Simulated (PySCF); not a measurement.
# C12H7ClN2: NMR shifts at several levels of theory, part 2 of 2

PySCF 2.14.0. Atoms count from 0. Earlier steps stand in the parts before.

## (5) NMR shieldings: wB97X-D/pcSseg-1

What the job is given:

```
{"job": {"kind": "nmr", "xc": "wB97X-D", "basis": "pcSseg-1", "pop": false}, "charge": 0, "multiplicity": 1}
Cl     3.400607     1.908005    -0.152907
C      2.289601     0.573727    -0.053911
C      2.836380    -0.726613     0.027870
C      1.949444    -1.773994     0.106048
C      0.558659    -1.524685     0.101603
C     -0.408549    -2.575788     0.179809
C     -1.740544    -2.296900     0.171119
C     -2.207353    -0.946658     0.083972
C     -3.581041    -0.624169     0.070996
C     -3.963212     0.696175    -0.014990
C     -2.956941     1.680968    -0.086277
N     -1.670216     1.413196    -0.076422
C     -1.281544     0.130281     0.005888
C      0.139935    -0.170708     0.014833
N      1.019923     0.843364    -0.060263
H      3.916693    -0.873081     0.027724
H      2.311359    -2.803389     0.171943
H     -0.055390    -3.607899     0.246765
H     -2.477877    -3.101458     0.230969
H     -4.322149    -1.425951     0.129398
H     -5.016465     0.983975    -0.028004
H     -3.236463     2.739484    -0.155004
```

Level: GIAO wB97X-D/pcSseg-1 NMR shielding, non-relativistic, gas phase.

Output:

```text
coarse grid: 21120 points
cycle   1  E = -1030.7154008231  dE =  3.795e+00  |g| = 5.810e-01  |ddm| = 5.285e+00
cycle   2  E = -1030.7327554744  dE = -1.735e-02  |g| = 6.245e-01  |ddm| = 2.054e+00
cycle   3  E = -1030.8105799855  dE = -7.782e-02  |g| = 7.942e-02  |ddm| = 8.772e-01
cycle   4  E = -1030.8117712217  dE = -1.191e-03  |g| = 5.120e-02  |ddm| = 1.460e-01
cycle   5  E = -1030.8124220425  dE = -6.508e-04  |g| = 1.305e-02  |ddm| = 7.824e-02
cycle   6  E = -1030.8124766758  dE = -5.463e-05  |g| = 3.818e-03  |ddm| = 2.541e-02
cycle   7  E = -1030.8124820540  dE = -5.378e-06  |g| = 1.393e-03  |ddm| = 6.873e-03
final grid: 205832 points
cycle   8  E = -1030.9025030140  dE = -3.389e-04  |g| = 6.686e-03  |ddm| = 1.025e-01
cycle   9  E = -1030.9025060133  dE = -2.999e-06  |g| = 6.176e-03  |ddm| = 1.687e-02
cycle  10  E = -1030.9025140305  dE = -8.017e-06  |g| = 1.441e-03  |ddm| = 8.153e-03
cycle  11  E = -1030.9025144938  dE = -4.634e-07  |g| = 6.274e-04  |ddm| = 2.878e-03
cycle  12  E = -1030.9025145962  dE = -1.024e-07  |g| = 1.286e-04  |ddm| = 9.642e-04
cycle  13  E = -1030.9025146047  dE = -8.433e-09  |g| = 6.533e-05  |ddm| = 2.946e-04
cycle  14  E = -1030.9025146074  dE = -2.702e-09  |g| = 2.757e-05  |ddm| = 1.387e-04
cycle  15  E = -1030.9025146081  dE = -7.481e-10  |g| = 1.327e-05  |ddm| = 7.940e-05
converged SCF energy = -1030.9025146081

GIAO shielding tensors (ppm)
atom      isotropic    diamagn.    paramagn.     s11        s22        s33       span
  0 Cl     629.457    1145.945    -516.488    421.661    450.953   1015.757    594.096
  1 C       23.128     249.584    -226.456    -73.425     53.798     89.011    162.435
  2 C       53.750     256.795    -203.045    -48.702     57.150    152.801    201.503
  3 C       39.906     246.750    -206.844    -65.260     25.228    159.749    225.010
  4 C       53.238     261.639    -208.401    -29.244     -0.777    189.734    218.978
  5 C       52.538     251.916    -199.378    -51.191     50.519    158.287    209.478
  6 C       51.173     252.926    -201.753    -51.974     48.806    156.686    208.660
  7 C       51.326     261.676    -210.350    -34.614     -1.033    189.624    224.238
  8 C       42.339     244.483    -202.145    -65.316     27.156    165.176    230.492
  9 C       55.538     260.351    -204.813    -58.983     51.692    173.906    232.889
 10 C       27.461     248.468    -221.007    -82.366     21.158    143.590    225.956
 11 N      -97.909     325.486    -423.395   -438.049   -160.252    304.573    742.622
 12 C       32.860     247.366    -214.506    -52.322     -1.606    152.508    204.830
 13 C       32.604     248.230    -215.626    -47.967     -0.772    146.551    194.517
 14 N      -79.604     331.911    -411.515   -369.908   -131.252    262.349    632.258
 15 H       23.751      29.475      -5.724     18.800     23.754     28.700      9.900
 16 H       23.207      30.639      -7.432     18.358     23.663     27.599      9.241
 17 H       23.527      30.689      -7.162     18.376     24.465     27.739      9.363
 18 H       23.479      30.712      -7.233     18.364     24.391     27.682      9.318
 19 H       23.111      29.455      -6.344     18.284     23.328     27.720      9.436
 20 H       23.720      27.044      -3.324     20.072     23.756     27.332      7.260
 21 H       21.965      28.668      -6.704     16.634     23.058     26.202      9.568
```

Wall time 1.9 min (8 threads of Intel Xeon Platinum 8488C (Sapphire Rapids), shared host).

This run: δ C1 161.4, C10 157.1, C13 151.9, C12 151.7, H21 9.42, H19 8.27 ppm.

## (6) Shielding tensors: KT2/pcSseg-1

Settings changed since step 5:

```diff
@@ -1,2 +1,2 @@
-{"job": {"kind": "nmr", "xc": "wB97X-D", "basis": "pcSseg-1", "pop": false}, "charge": 0, "multiplicity": 1}
+{"job": {"kind": "nmr", "xc": "KT2", "basis": "pcSseg-1", "pop": false}, "charge": 0, "multiplicity": 1}
 Cl     3.400607     1.908005    -0.152907
```

With the program's defaults for keys left out, this is: GIAO KT2/pcSseg-1 NMR shielding, non-relativistic, gas phase.

Output:

```text
coarse grid: 21120 points
cycle   1  E = -1044.6582444074  dE =  2.599e+00  |g| = 5.899e-01  |ddm| = 5.465e+00
cycle   2  E = -1044.5253393202  dE =  1.329e-01  |g| = 9.516e-01  |ddm| = 2.711e+00
cycle   3  E = -1044.7309312396  dE = -2.056e-01  |g| = 2.678e-01  |ddm| = 1.638e+00
cycle   4  E = -1044.7472415690  dE = -1.631e-02  |g| = 9.249e-02  |ddm| = 3.845e-01
cycle   5  E = -1044.7492697057  dE = -2.028e-03  |g| = 3.732e-02  |ddm| = 1.637e-01
cycle   6  E = -1044.7496534700  dE = -3.838e-04  |g| = 1.229e-02  |ddm| = 7.378e-02
cycle   7  E = -1044.7496879936  dE = -3.452e-05  |g| = 5.322e-03  |ddm| = 1.968e-02
cycle   8  E = -1044.7496947595  dE = -6.766e-06  |g| = 1.898e-03  |ddm| = 1.091e-02
final grid: 205832 points
cycle   9  E = -1044.7333035660  dE = -5.168e-04  |g| = 2.399e-02  |ddm| = 2.241e-01
cycle  10  E = -1044.7330828151  dE =  2.208e-04  |g| = 3.555e-02  |ddm| = 7.627e-02
cycle  11  E = -1044.7333775242  dE = -2.947e-04  |g| = 1.227e-02  |ddm| = 6.424e-02
cycle  12  E = -1044.7334175820  dE = -4.006e-05  |g| = 3.791e-03  |ddm| = 1.990e-02
cycle  13  E = -1044.7334214918  dE = -3.910e-06  |g| = 1.070e-03  |ddm| = 7.316e-03
cycle  14  E = -1044.7334217911  dE = -2.994e-07  |g| = 2.710e-04  |ddm| = 1.792e-03
cycle  15  E = -1044.7334218101  dE = -1.898e-08  |g| = 1.169e-04  |ddm| = 4.351e-04
cycle  16  E = -1044.7334218133  dE = -3.234e-09  |g| = 4.206e-05  |ddm| = 1.686e-04
cycle  17  E = -1044.7334218137  dE = -4.102e-10  |g| = 1.791e-05  |ddm| = 7.533e-05
converged SCF energy = -1044.7334218137

GIAO shielding tensors (ppm)
atom      isotropic    diamagn.    paramagn.     s11        s22        s33       span
  0 Cl     609.846    1148.107    -538.262    414.355    446.841    968.342    553.987
  1 C       31.715     252.118    -220.403    -44.333     60.503     78.976    123.308
  2 C       63.089     255.216    -192.127    -25.379     67.831    146.814    172.193
  3 C       52.145     244.796    -192.651    -38.682     41.169    153.948    192.631
  4 C       62.905     260.682    -197.778     -8.554     10.836    186.432    194.986
  5 C       61.866     251.719    -189.852    -27.500     58.944    154.154    181.653
  6 C       60.897     252.473    -191.577    -27.194     57.961    151.923    179.116
  7 C       60.893     260.919    -200.026    -13.600     10.539    185.742    199.342
  8 C       54.438     241.715    -187.277    -39.650     41.922    161.042    200.693
  9 C       65.375     259.324    -193.949    -35.663     62.364    169.423    205.086
 10 C       39.769     250.805    -211.036    -55.242     36.334    138.215    193.457
 11 N      -66.740     326.553    -393.293   -369.835   -125.504    295.119    664.955
 12 C       44.664     248.888    -204.223    -26.291     11.961    148.324    174.616
 13 C       43.725     249.239    -205.515    -21.886     12.527    140.533    162.419
 14 N      -50.107     332.792    -382.898   -302.358    -99.019    251.057    553.415
 15 H       23.913      29.413      -5.500     18.982     24.403     28.354      9.372
 16 H       23.458      30.753      -7.295     18.715     24.353     27.306      8.591
 17 H       23.690      30.993      -7.303     18.726     24.969     27.375      8.649
 18 H       23.688      30.877      -7.189     18.783     24.981     27.299      8.516
 19 H       23.325      29.590      -6.264     18.570     23.953     27.453      8.883
 20 H       23.929      27.036      -3.107     20.369     24.323     27.094      6.726
 21 H       22.130      28.794      -6.663     16.762     23.575     26.054      9.292
```

Run time: 64 s. Hardware: 8 threads of Intel Xeon Platinum 8488C (Sapphire Rapids), shared host.

This run: δ C1 151.5, C10 143.5, C13 139.5, C12 138.6, H21 9.05, H19 7.85 ppm.

## (7) Shielding tensors: HF/pcSseg-1

Settings changed since step 6:

```diff
@@ -1,2 +1,2 @@
-{"job": {"kind": "nmr", "xc": "KT2", "basis": "pcSseg-1", "pop": false}, "charge": 0, "multiplicity": 1}
+{"job": {"kind": "nmr", "xc": "HF", "basis": "pcSseg-1", "pop": false}, "charge": 0, "multiplicity": 1}
 Cl     3.400607     1.908005    -0.152907
```

Method: GIAO HF/pcSseg-1 NMR shielding, non-relativistic, gas phase.

Output:

```text
final grid: 205832 points
cycle   1  E = -1026.5408634392  dE =  5.179e+00  |g| = 8.161e-01  |ddm| = 5.255e+00
cycle   2  E = -1026.7273949212  dE = -1.865e-01  |g| = 3.997e-01  |ddm| = 1.830e+00
cycle   3  E = -1026.7629441915  dE = -3.555e-02  |g| = 1.299e-01  |ddm| = 8.492e-01
cycle   4  E = -1026.7683018593  dE = -5.358e-03  |g| = 3.876e-02  |ddm| = 2.237e-01
cycle   5  E = -1026.7687697552  dE = -4.679e-04  |g| = 1.228e-02  |ddm| = 7.803e-02
cycle   6  E = -1026.7688465581  dE = -7.680e-05  |g| = 6.028e-03  |ddm| = 3.021e-02
cycle   7  E = -1026.7688696556  dE = -2.310e-05  |g| = 2.215e-03  |ddm| = 1.983e-02
cycle   8  E = -1026.7688738584  dE = -4.203e-06  |g| = 8.267e-04  |ddm| = 7.377e-03
cycle   9  E = -1026.7688744908  dE = -6.324e-07  |g| = 3.535e-04  |ddm| = 2.385e-03
cycle  10  E = -1026.7688746155  dE = -1.247e-07  |g| = 1.800e-04  |ddm| = 8.686e-04
cycle  11  E = -1026.7688746510  dE = -3.547e-08  |g| = 6.279e-05  |ddm| = 5.931e-04
cycle  12  E = -1026.7688746548  dE = -3.753e-09  |g| = 2.572e-05  |ddm| = 1.642e-04
cycle  13  E = -1026.7688746554  dE = -6.612e-10  |g| = 1.062e-05  |ddm| = 8.031e-05
converged SCF energy = -1026.7688746554

GIAO shielding tensors (ppm)
atom      isotropic    diamagn.    paramagn.     s11        s22        s33       span
  0 Cl     718.118    1145.143    -427.025    538.612    552.480   1063.262    524.649
  1 C       30.151     245.181    -215.030    -86.349     63.360    113.442    199.791
  2 C       61.703     258.115    -196.411    -47.529     68.968    163.672    211.201
  3 C       43.350     248.573    -205.223    -72.581     31.740    170.892    243.473
  4 C       59.599     261.578    -201.979    -27.131      6.866    199.063    226.194
  5 C       60.350     251.975    -191.625    -53.658     66.421    168.288    221.946
  6 C       58.766     253.339    -194.573    -55.271     64.426    167.143    222.414
  7 C       57.632     261.570    -203.938    -32.668      6.462    199.103    231.771
  8 C       45.506     247.246    -201.740    -72.076     33.870    174.725    246.801
  9 C       63.000     262.024    -199.024    -57.128     63.940    182.187    239.316
 10 C       32.128     246.755    -214.626    -87.888     28.196    156.077    243.965
 11 N     -103.331     324.743    -428.074   -446.691   -173.933    310.632    757.323
 12 C       36.909     243.642    -206.733    -58.892      3.513    166.106    224.997
 13 C       37.382     244.616    -207.234    -54.938      4.985    162.100    217.039
 14 N      -87.022     329.613    -416.635   -392.639   -141.921    273.493    666.132
 15 H       23.986      29.909      -5.923     18.358     24.708     28.891     10.533
 16 H       23.220      30.684      -7.464     17.750     24.130     27.780     10.029
 17 H       23.778      30.780      -7.002     17.832     25.293     28.209     10.377
 18 H       23.702      31.056      -7.354     17.789     25.095     28.221     10.432
 19 H       23.150      29.567      -6.417     17.724     23.866     27.862     10.138
 20 H       23.981      27.498      -3.516     19.630     24.569     27.744      8.114
 21 H       22.223      28.988      -6.765     16.544     23.878     26.246      9.703
```

Run time: 60 s. Hardware: 8 threads of Intel Xeon Platinum 8488C (Sapphire Rapids), shared host.

This run: δ C1 160.7, C10 158.7, C12 153.9, C13 153.5, H21 9.46, H19 8.54 ppm.

## (8) Comparing the runs: NMR shifts

Shifts (ppm) of some atoms, chosen among heavy atoms and hydrogens apart, with basis size and wall time:

```tsv
run	C3	C8	H19	H16	Cl0	N11	N14	functions	time
PBE0/pcSseg-1	142.9	140.6	8.24	8.13	321	362.5	342.7	297	1.7 min
PBE/pcSseg-1	140.0	137.6	8.03	7.90	356	359.4	337.2	297	66 s
wB97X-D/pcSseg-1	144.6	142.2	8.27	8.17	310	361.9	343.6	297	1.9 min
KT2/pcSseg-1	131.1	128.8	7.85	7.72	333	331.0	314.4	297	64 s
HF/pcSseg-1	147.5	145.3	8.54	8.47	238	369.0	352.7	297	60 s
```

## (9) Outcome

This closing draws on all 2 parts.

```
                               quantity                                                                                   value
                            point group                                                                                      Cs
   rotational constants (main isotopes)                                                                    1.11, 0.38, 0.28 GHz
 ¹³C shifts against TMS (PBE0/pcSseg-1)  160.7, 155.5, 150.3, 149.9, 142.9, 140.6, 132.4, 132.1, 131.3, 130.1, 129.6, 127.9 ppm
  ¹H shifts against TMS (PBE0/pcSseg-1)                                            9.43, 8.24, 8.13, 7.89, 7.86, 7.63, 7.60 ppm
³⁵Cl shifts against HCl (PBE0/pcSseg-1)                                                                                 321 ppm
 ¹⁵N shifts against NH3 (PBE0/pcSseg-1)                                                                        362.5, 342.7 ppm
              range of the shift of Cl0                                                                          238 to 356 ppm
```

Single values in the summary come from the first sound run of each kind (PBE0/pcSseg-1), which need not be the best level. Relaxing lowered the energy by 0.051 eV in 7 steps; the close pair that moved most is Cl0–C1, from 1.720 to 1.739 Å. At PBE0/pcSseg-1: Shielding is most anisotropic at N11 (span 744 ppm, paramagnetic term -422 ppm). NICS(1)zz of -27 ppm above the planar ring from C1 marks a diatropic (aromatic) ring current. NICS(1)zz of -21 ppm above the planar ring from C4 marks a diatropic (aromatic) ring current. NICS(1)zz of -29 ppm above the planar ring from C7 marks a diatropic (aromatic) ring current. In ppm, Cl0 moves most: its shift spreads over 118 ppm, from 238 (HF/pcSseg-1) to 356 (PBE/pcSseg-1).
